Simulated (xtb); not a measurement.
**GFN1-xTB run of C2H6BS2 (SMILES CS[B]SC)**

What is the electronic atomisation energy of C2H6BS2 at GFN1-xTB? 

The results are computed with xtb 6.7.1.

10 further runs of the same task are left out: 10 set aside as unsound or not needed.

**1. The system as given**

C2H6BS2 has 11 atoms, charge 0, and is taken as a doublet. As SMILES, `CS[B]SC`. The coordinates come from a GFN2-xTB relaxation. This is one conformer, not always the lowest.

Bond lengths: C1–S2 1.855 Å, S2–B3 1.734 Å, B3–S4 1.734 Å, S4–C5 1.855 Å, C1–H6 1.084 Å, C1–H7 1.084 Å, C1–H8 1.085 Å, C5–H9 1.085 Å, C5–H10 1.084 Å, C5–H11 1.084 Å. Some angles: C1–S2–B3 103.5°, S2–B3–S4 132.9°, B3–S4–C5 103.5°, S2–C1–H6 106.5°, S2–C1–H7 109.4°, S2–C1–H8 109.2°, S4–C5–H9 109.3°, S4–C5–H10 109.4°, S4–C5–H11 106.5°, H6–C1–H7 110.5°.

**2. Energy and forces at GFN1-xTB**

input.xyz reads:

```xyz
11

C     -1.874430     1.506480     1.257610
S     -0.363440     0.647100     1.904620
B      0.316100    -0.094430     0.491760
S      1.719060    -1.080700     0.234050
C      1.666290    -1.441250    -1.584330
H     -2.375860     1.935490     2.117720
H     -2.516650     0.784260     0.765780
H     -1.573320     2.287160     0.567560
H      1.777370    -0.514220    -2.136250
H      0.726730    -1.924610    -1.828220
H      2.498150    -2.105290    -1.790310
```

The run is started by

```
$ xtb input.xyz --gfn 1 --chrg 0 -u 1 --grad > xtb.out 2> xtb.err
```

Output:

```text
* xtb version 6.7.1
[...]
          :  # basis functions                  44          :
[...]
          :  # electrons                        29          :
[...]
          :  Hamiltonian                  GFN1-xTB          :
[...]
          :  net charge                          0          :
          :  unpaired electrons                  1          :
[...]
   *** convergence criteria satisfied after 9 iterations ***
[...]
         ::                     SUMMARY                     ::
         :::::::::::::::::::::::::::::::::::::::::::::::::::::
         :: total energy             -16.236941978420 Eh    ::
         :: gradient norm              0.018286506958 Eh/a0 ::
         :: HOMO-LUMO gap              2.429488072526 eV    ::
         ::.................................................::
         :: SCC energy               -16.393713301860 Eh    ::
         :: -> electrostatic           0.004912932677 Eh    ::
         :: repulsion energy           0.160823796154 Eh    ::
         :: dispersion energy         -0.004052472714 Eh    ::
         :: halogen bond corr.         0.000000000000 Eh    ::
         :: add. restraining           0.000000000000 Eh    ::
         :: total charge              -0.000000000000 e     ::
         :::::::::::::::::::::::::::::::::::::::::::::::::::::
[...]
        15        1.0000           -0.3038580              -8.2684 (HOMO)
        16                         -0.2145759              -5.8389 (LUMO)
[...]
          | TOTAL ENERGY              -16.236941978420 Eh   |
          | GRADIENT NORM               0.018286506958 Eh/α |
          | HOMO-LUMO GAP               2.429488072526 eV   |
           -------------------------------------------------
[...]
```

Standard error:

```text
normal termination of xtb
```

It took 0.051 s on 1 thread of Intel Xeon Platinum 8488C (Sapphire Rapids), shared host.

**3. The B atom: a single-point energy at GFN1-xTB**

coord reads:

```
$coord angs
     0.0000000     0.0000000     0.0000000  B
$end
```

Run the same way, it converges to -1.19987 Eh (log not shown).

**4. The C atom: a single-point energy at GFN1-xTB**

xcontrol reads:

```
$chrg 0
$spin 2
$end
```

coord reads:

```
$coord
      0.000000000000      0.000000000000      0.000000000000  c
$end
```

Run the same way, it converges to -1.73932 Eh (log not shown).

**5. The H atom: the energy at GFN1-xTB**

mol.coord reads:

```
$coord
      0.000000000000      0.000000000000      0.000000000000  h
$end
```

The run is started by

```
$ xtb mol.coord --uhf 1 --sp --gfn 1 | tee mol.out
```

Output:

```text
* xtb version 6.7.1
[...]
          :  # basis functions                   2          :
[...]
          :  # electrons                         1          :
[...]
          :  Hamiltonian                  GFN1-xTB          :
[...]
          :  net charge                          0          :
          :  unpaired electrons                  1          :
[...]
   *** convergence criteria satisfied after 3 iterations ***
[...]
         ::                     SUMMARY                     ::
         :::::::::::::::::::::::::::::::::::::::::::::::::::::
         :: total energy              -0.401429474462 Eh    ::
         :: gradient norm              0.000000000000 Eh/a0 ::
         :: HOMO-LUMO gap              8.751550000000 eV    ::
         ::.................................................::
         :: SCC energy                -0.401429474462 Eh    ::
         :: -> electrostatic           0.000000000000 Eh    ::
         :: repulsion energy           0.000000000000 Eh    ::
         :: dispersion energy          0.000000000000 Eh    ::
         :: halogen bond corr.         0.000000000000 Eh    ::
         :: add. restraining           0.000000000000 Eh    ::
         :: total charge               0.000000000000 e     ::
         :::::::::::::::::::::::::::::::::::::::::::::::::::::
[...]
         1        1.0000           -0.4014295             -10.9235 (HOMO)
         2                         -0.0798159              -2.1719 (LUMO)
[...]
          | TOTAL ENERGY               -0.401429474462 Eh   |
          | GRADIENT NORM               0.000000000000 Eh/α |
          | HOMO-LUMO GAP               8.751550000000 eV   |
           -------------------------------------------------
[...]
```

Standard error:

```text
normal termination of xtb
```

Wall time 0.045 s (1 thread of Intel Xeon Platinum 8488C (Sapphire Rapids), shared host).

**6. The S atom: the energy at GFN1-xTB**

mol.xyz reads:

```xyz
1

S      0.00000000     0.00000000     0.00000000
```

The run is started by

```
$ xtb mol.xyz --sp --gfn 1 -c 0 --uhf 2 | tee out.txt
```

Output:

```text
* xtb version 6.7.1
[...]
          :  # basis functions                  10          :
[...]
          :  # electrons                         6          :
[...]
          :  Hamiltonian                  GFN1-xTB          :
[...]
          :  net charge                          0          :
          :  unpaired electrons                  2          :
[...]
   *** convergence criteria satisfied after 3 iterations ***
[...]
         ::                     SUMMARY                     ::
         :::::::::::::::::::::::::::::::::::::::::::::::::::::
         :: total energy              -3.534106597919 Eh    ::
         :: gradient norm              0.000000000000 Eh/a0 ::
         :: HOMO-LUMO gap             10.408875000000 eV    ::
         ::.................................................::
         :: SCC energy                -3.534106597919 Eh    ::
         :: -> electrostatic           0.000000000000 Eh    ::
         :: repulsion energy           0.000000000000 Eh    ::
         :: dispersion energy          0.000000000000 Eh    ::
         :: halogen bond corr.         0.000000000000 Eh    ::
         :: add. restraining           0.000000000000 Eh    ::
         :: total charge              -0.000000000000 e     ::
         :::::::::::::::::::::::::::::::::::::::::::::::::::::
[...]
         4        1.3333           -0.4454068             -12.1201 (HOMO)
         5                         -0.0628877              -1.7113 (LUMO)
[...]
          | TOTAL ENERGY               -3.534106597919 Eh   |
          | GRADIENT NORM               0.000000000000 Eh/α |
          | HOMO-LUMO GAP              10.408875000000 eV   |
           -------------------------------------------------
[...]
```

Standard error:

```text
normal termination of xtb
```

It took 0.035 s on 1 thread of Intel Xeon Platinum 8488C (Sapphire Rapids), shared host.

**7. Results**

At GFN1-xTB:

```
                             quantity          value
               molecule: total energy   -16.23694 Eh
              molecule: dipole moment         1.73 D
molecule: HOMO energy (partly filled)       -8.27 eV
                molecule: LUMO energy       -5.84 eV
          molecule: dispersion energy  -10.64 kJ/mol
   molecule: largest force on an atom     0.479 eV/Å
                 B atom: total energy    -1.19987 Eh
                B atom: dipole moment         0.00 D
  B atom: HOMO energy (partly filled)       -7.60 eV
                  B atom: LUMO energy       -7.60 eV
                 C atom: total energy    -1.73932 Eh
                C atom: dipole moment         0.00 D
  C atom: HOMO energy (partly filled)      -10.05 eV
                  C atom: LUMO energy      -10.05 eV
                 H atom: total energy    -0.40143 Eh
                H atom: dipole moment         0.00 D
  H atom: HOMO energy (partly filled)      -10.92 eV
                 S atom: total energy    -3.53411 Eh
                S atom: dipole moment         0.00 D
  S atom: HOMO energy (partly filled)      -12.12 eV
                  S atom: LUMO energy       -1.71 eV
        electronic atomisation energy      56.644 eV
```

The method runs without spin polarisation, so open shells lack the exchange term that lowers high spin: such energies come out too high. The largest force (molecule) is 0.48 eV/Å: the shape isn't a stationary point for this species at this level. Taking the molecule apart into free atoms costs 56.64 eV (1306 kcal/mol), before zero-point energy and without spin-orbit coupling. Tight-binding and semi-empirical models aren't fitted to free atoms, so this value can be far from the true one. Mulliken charges (molecule) run from -0.13 on S2 to +0.14 on B3.
